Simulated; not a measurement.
# TlBr: how the settings move a single-point run

How sensitive is a single-point run of TlBr to its settings? A reference run comes first, then one run with altered input.

Computed with an electronic-structure code (reference: DFT, HSE06, plane waves, PAW, unless a step's input says otherwise).

1 further run of the same task is left out (it didn't finish).

**1. The starting structure**

It takes space group Pm-3m (No. 221, cubic). The conventional cell has a = 3.995 Å, b = 3.995 Å, c = 3.995 Å, α = 90.00°, β = 90.00°, γ = 90.00°. Tl (site symmetry m-3m) is surrounded by 8 Br at 3.46 Å. Around Br (site symmetry m-3m) lie 8 Tl at 3.46 Å.

Structure file:

```cif
data_structure
_symmetry_space_group_name_H-M 'P 1'
_symmetry_Int_Tables_number 1
_cell_length_a 3.9949
_cell_length_b 3.9949
_cell_length_c 3.9949
_cell_angle_alpha 90.000
_cell_angle_beta 90.000
_cell_angle_gamma 90.000
_cell_volume 63.76
loop_
_atom_site_label
_atom_site_type_symbol
_atom_site_fract_x
_atom_site_fract_y
_atom_site_fract_z
_atom_site_occupancy
Tl1 Tl 0.00000 0.00000 0.00000 1
Br1 Br 0.50000 0.50000 0.50000 1
```

**2. Baseline**

Contents of input.yaml:

```yaml
crystal:
  lattice:
    - [3.9949064284, 0.0, 0.0]
    - [0.0, 3.9949064284, 0.0]
    - [0.0, 0.0, 3.9949064284]
  atoms:
    - { symbol: Tl, position: [0.0, 0.0, 0.0] }
    - { symbol: Br, position: [0.5, 0.5, 0.5] }
kpoints:
  mp_grid: { grid: [4, 4, 4] }
hamiltonian:
  xc: hse06
scf:
  occupations: { method: fixed }
  n_extra_bands: 4
output:
  forces: true
  stress: true
  eigenvalues: true
```

Run with:

```console
dft run input.yaml --threads 4 --pin off --max-ram 3686MiB --backend cpu --events-out ev --progress --plain --runs-dir out
```

The program printed, cut to the lines that bear on the results:

```text
Warning: output.stress: scf.convergence.dr2_threshold = 1e-7 eV (the SCF's general default) is looser than the 2e-10 eV advised for a printed stress (1e-10 eV for each atom of the cell: 2). What an SCF threshold leaves in a stress goes as its square root, and in the free energy as the [...]
Warning: output.stress: scf.exx.energy_threshold = 1e-6 eV is looser than the 2e-8 eV advised for a stress under a hybrid functional (1e-8 eV for each atom of the cell: 2). Every SCF of the exchange loop can meet its threshold on dr2 while the loop round them stops early: no threshold on [...]
Warning: RAYON_NUM_THREADS=4 ignored (pool sized by the plan → 4); use --threads N
scf.n_extra_bands = 4 over 10 filled bands (N_el = 20.0): the run solves 14 bands
[...]
Pseudopotentials: kind: paw
Pseudopotential: Tl, paw, valence charge 13, recommended cutoff 420 eV (normal), Tl.paw
Pseudopotential: Br, paw, valence charge 7, recommended cutoff 420 eV (normal), Br.paw
Functional definition: HSE06
[...]
davidson cushion auto → on  (no smearing: the cushion is to keep the highest requested band from converging to the state above it; pin scf.eigensolver.cushion to override)
Crystal: 2 atoms, lattice volume = 63.756 Å³
Basis set: ecut = 420 eV, 1237 PW (Γ), exchange–correlation on 54×54×54 points (8 copies of the dense FFT grid, shifted against one another)
Bands: 14, of which v1, the nominal top of the filled ones, is band 10 counted from 1 (9 counted from 0)
Symmetry: 48 space group operations
Space group: Pm-3m (ITA 221), of the structure as read, at distance tolerance 4.0e-5 Å
k-points: 10 of 64
[...]
SCF iter   1: F=—  HF=-14228.985031 eV  |F-HF|=—  |Δ(HF+E_count)|=         —  Δρ=1.27e-3  dr2=1.63e-3  ethr=1.77e-3  ⟨swp⟩=10.9  Hψ=648  notcnv=0
[...]
SCF 1 stopped early in 2 iterations: F = -14228.984808 eV  dr2 = 1.14e-4
[...]
Frozen-core exchange: fock
[...]
SCF 2 stopped early in 5 iterations: F = -14234.383168 eV  dr2 = 1.63e-6
hybrid outer 1: dexx = +4.774e-3 eV, tail = 1.33e-5 eV
[...]
Frozen-core exchange: fock
[...]
SCF iter   4: F=-14234.383248 eV  HF=-14234.383248 eV  |F-HF|=3.73e-10  |Δ(HF+E_count)|=   9.54e-9  Δρ=1.70e-6  dr2=1.26e-9  ethr=1.19e-10  ⟨swp⟩=3.0  Hψ=379  notcnv=0
[...]
hybrid outer 2: dexx = +2.904e-7 eV, tail = 6.30e-9 eV, Δε = 2.97e-3 eV (about 6.31e-5 eV left of the loop's levels)
hybrid SCF converged: 2 outer / 9 inner (+2 warm-up), last move |dexx| = 2.90e-7 eV, tail = 6.30e-9 eV
Stability not checked: this state was not tested for a lower state beside it, because the functional holds exact exchange (a hybrid, or Hartree-Fock), whose exchange loop this test does not read (fock_operator; see scf.lower_state_search)
Free energy (F): -14234.383248 eV
Frozen-core exchange: fock
[...]
E sigma→0 (E₀):  -14234.383248 eV
Fermi energy:    4.511009 eV
[...]
--- Forces (eV/Å), atoms counted from 1 ---
  atom   1  Tl    -0.00000000     0.00000000     0.00000000
  atom   2  Br     0.00000000    -0.00000000     0.00000000
[...]
--- Stress (GPa, compression-positive) ---
        0.749955      -0.000000       0.000000
        0.000000       0.749955       0.000000
        0.000000       0.000000       0.749955
  P = ⅓ Tr σ = 0.7500 GPa (7.500 kbar)
--- Band table (eV; the first three rows and the last of 10) ---
  k-point 0: bands = ["-10.5117", "-6.9609", "-6.9609", "-6.7987", "-6.7987", "-6.7987", "-0.2806", "2.9570", "2.9570", "2.9570", "12.3650", "12.3650", "12.7583", "12.7583"]
[...]
```

Wall time 12 s (4 threads of Arm Neoverse N1, shared host); peak memory 0.86 GiB.

**3. Variant: xc_grid 3**

Edit input.yaml of step 2 so:

```diff
@@ -19 +19,3 @@
   eigenvalues: true
+basis:
+  xc_grid: 3
```

Run with:

```console
dft run input.yaml --threads 4 --pin off --max-ram 3686MiB --backend cpu --events-out ev --progress --plain --runs-dir out
```

The program printed, cut to the lines that bear on the results:

```text
Warning: output.stress: scf.convergence.dr2_threshold = 1e-7 eV (the SCF's general default) is looser than the 2e-10 eV advised for a printed stress (1e-10 eV for each atom of the cell: 2). What an SCF threshold leaves in a stress goes as its square root, and in the free energy as the [...]
Warning: output.stress: scf.exx.energy_threshold = 1e-6 eV is looser than the 2e-8 eV advised for a stress under a hybrid functional (1e-8 eV for each atom of the cell: 2). Every SCF of the exchange loop can meet its threshold on dr2 while the loop round them stops early: no threshold on [...]
Warning: RAYON_NUM_THREADS=4 ignored (pool sized by the plan → 4); use --threads N
scf.n_extra_bands = 4 over 10 filled bands (N_el = 20.0): the run solves 14 bands
[...]
Pseudopotentials: kind: paw
Pseudopotential: Tl, paw, valence charge 13, recommended cutoff 420 eV (normal), Tl.paw
Pseudopotential: Br, paw, valence charge 7, recommended cutoff 420 eV (normal), Br.paw
Functional definition: HSE06
[...]
davidson cushion auto → on  (no smearing: the cushion is to keep the highest requested band from converging to the state above it; pin scf.eigensolver.cushion to override)
[...]
Frozen-core exchange: fock
[...]
SCF iter   4: F=-14234.383248 eV  HF=-14234.383248 eV  |F-HF|=3.64e-10  |Δ(HF+E_count)|=   9.59e-9  Δρ=1.70e-6  dr2=1.24e-9  ethr=1.19e-10  ⟨swp⟩=3.0  Hψ=379  notcnv=0
[...]
hybrid outer 2: dexx = +2.923e-7 eV, tail = 6.28e-9 eV, Δε = 2.97e-3 eV (about 6.28e-5 eV left of the loop's levels)
hybrid SCF converged: 2 outer / 9 inner (+2 warm-up), last move |dexx| = 2.92e-7 eV, tail = 6.28e-9 eV
Stability not checked: this state was not tested for a lower state beside it, because the functional holds exact exchange (a hybrid, or Hartree-Fock), whose exchange loop this test does not read (fock_operator; see scf.lower_state_search)
Free energy (F): -14234.383248 eV
Frozen-core exchange: fock
[...]
E sigma→0 (E₀):  -14234.383248 eV
Fermi energy:    4.511010 eV
[...]
--- Forces (eV/Å), atoms counted from 1 ---
  atom   1  Tl    -0.00000000     0.00000000    -0.00000000
  atom   2  Br     0.00000000    -0.00000000    -0.00000000
[...]
--- Stress (GPa, compression-positive) ---
        0.749959       0.000000       0.000000
        0.000000       0.749959       0.000000
        0.000000       0.000000       0.749959
  P = ⅓ Tr σ = 0.7500 GPa (7.500 kbar)
--- Band table (eV; the first three rows and the last of 10) ---
  k-point 0: bands = ["-10.5117", "-6.9609", "-6.9609", "-6.7987", "-6.7987", "-6.7987", "-0.2806", "2.9570", "2.9570", "2.9570", "12.3650", "12.3650", "12.7583", "12.7583"]
[...]
```

Run time: 12 s. Hardware: 4 threads of Arm Neoverse N1, shared host; peak memory 0.87 GiB.

Changing the numerical grids leaves the energy as it was (0.0 meV/atom).

**4. All runs together**

```
         run     ending  energy change  pressure (GPa)  gap (eV)  force (eV/Å)  cycles  time
   reference  converged              0             0.7      2.58          0.00      11  12 s
1: xc_grid 3  converged   0.0 meV/atom             0.7      2.58          0.00      11  12 s
```

Residual by cycle in the longest SCF loop of each run; runs are numbered as in the table. The quantity is the density residual dr2, in eV.

```
cycle  reference    run 1
    1     0.0201     0.02
    2    0.00168  0.00169
    3     5.0e-4   5.1e-4
    4     1.5e-5   1.5e-5
    5     1.6e-6   1.7e-6
```

Changing the numerical grids hardly moves the energy: 0.0 meV/atom. The gap of the reference lacks spin-orbit coupling, though the cell holds Tl.
